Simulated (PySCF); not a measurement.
**HF/STO-3G run of CSe (SMILES [C][Se])**

What is the vertical singlet–triplet gap of CSe at HF/STO-3G? Input form: a Python script.

Program for the calculation: PySCF 2.14.0.

4 further runs of the same task are left out: 4 set aside as unsound or not needed.

### Step 1. Starting point

CSe has 2 atoms, charge 0, and is taken as a singlet. SMILES: `[C][Se]`. Geometry: relaxed at PBE0-D4/def2-TZVP.

Bond lengths: C1–Se2 1.671 Å.

### Step 2. The energy at HF/STO-3G

geometry.xyz reads:

```xyz
2

C      0.000000     0.000000    -0.008520
Se     0.000000     0.000000     1.662780
```

job.py reads:

```python
# CSe
from pyscf import gto, scf

mol = gto.M(
    atom='geometry.xyz',
    charge=0,
    basis='sto-3g',
    spin=0,
    max_memory=1860,
    verbose=3,
)

mf = scf.RHF(mol)
mf.conv_tol = 1e-10
mf.kernel()
if not mf.converged:
    mf = mf.newton().run(mf.mo_coeff, mf.mo_occ)

e_tot = mf.e_tot
print('Final energy', e_tot)
```

Launch:

```
OMP_NUM_THREADS=1 python job.py
```

The log of the run:

```text
converged SCF energy = -2410.8340042556
Final energy -2410.834004255599
```

Run time: 0.56 s. Hardware: 1 thread of Arm Neoverse V2, shared host; peak memory 0.099 GiB.

### Step 3. The triplet at the same level

input.py reads:

```python
from pyscf import gto, scf

molecule = gto.M(
    atom='''
C      0.000000     0.000000    -0.016100
Se     0.000000     0.000000     3.142199
''',
    basis='sto-3g',
    max_memory=1860,
    unit='bohr',
    spin=2,
    charge=0,
    verbose=3,
)

calc0 = scf.UHF(molecule)
calc0.conv_tol = 1e-10
calc0.kernel()
if not calc0.converged:
    calc0 = calc0.newton().run(calc0.mo_coeff, calc0.mo_occ)

e_tot = calc0.e_tot
print('E(%s) = %.9f' % ('HF', e_tot))
```

Launch:

```
OMP_NUM_THREADS=1 python input.py
```

The log of the run:

```text
WARN: HOMO -0.081294839268524 >= LUMO -0.384977350456023

converged SCF energy = -2410.79260976702  <S^2> = 2.5630879  2S+1 = 3.3544525
E(HF) = -2410.792609767
```

Wall time 0.72 s (1 thread of Arm Neoverse V2, shared host); peak memory 0.099 GiB.

### Step 4. Results

Level: HF/STO-3G.

| quantity | value |
| --- | --- |
| singlet: total energy | -2410.83400 Eh |
| singlet: dipole moment | 0.18 D |
| singlet: HOMO energy | -9.17 eV |
| singlet: LUMO energy | 5.53 eV |
| singlet: HOMO–LUMO gap | 14.70 eV |
| triplet: total energy | -2410.79261 Eh |
| triplet: dipole moment | 0.90 D |
| triplet: HOMO energy (highest over α and β) | -5.45 eV |
| triplet: LUMO energy (lowest over α and β) | 4.32 eV |
| triplet: ⟨S²⟩ | 2.563 |
| vertical energy of the triplet above the singlet | 1.126 eV |

At this shape the triplet lies 1.13 eV (26 kcal/mol) above the singlet. In a minimal basis such a difference can be off by several eV, whatever the method. ⟨S²⟩ (triplet) is 2.56 where a pure triplet has 2.00: the reference is spin-contaminated.
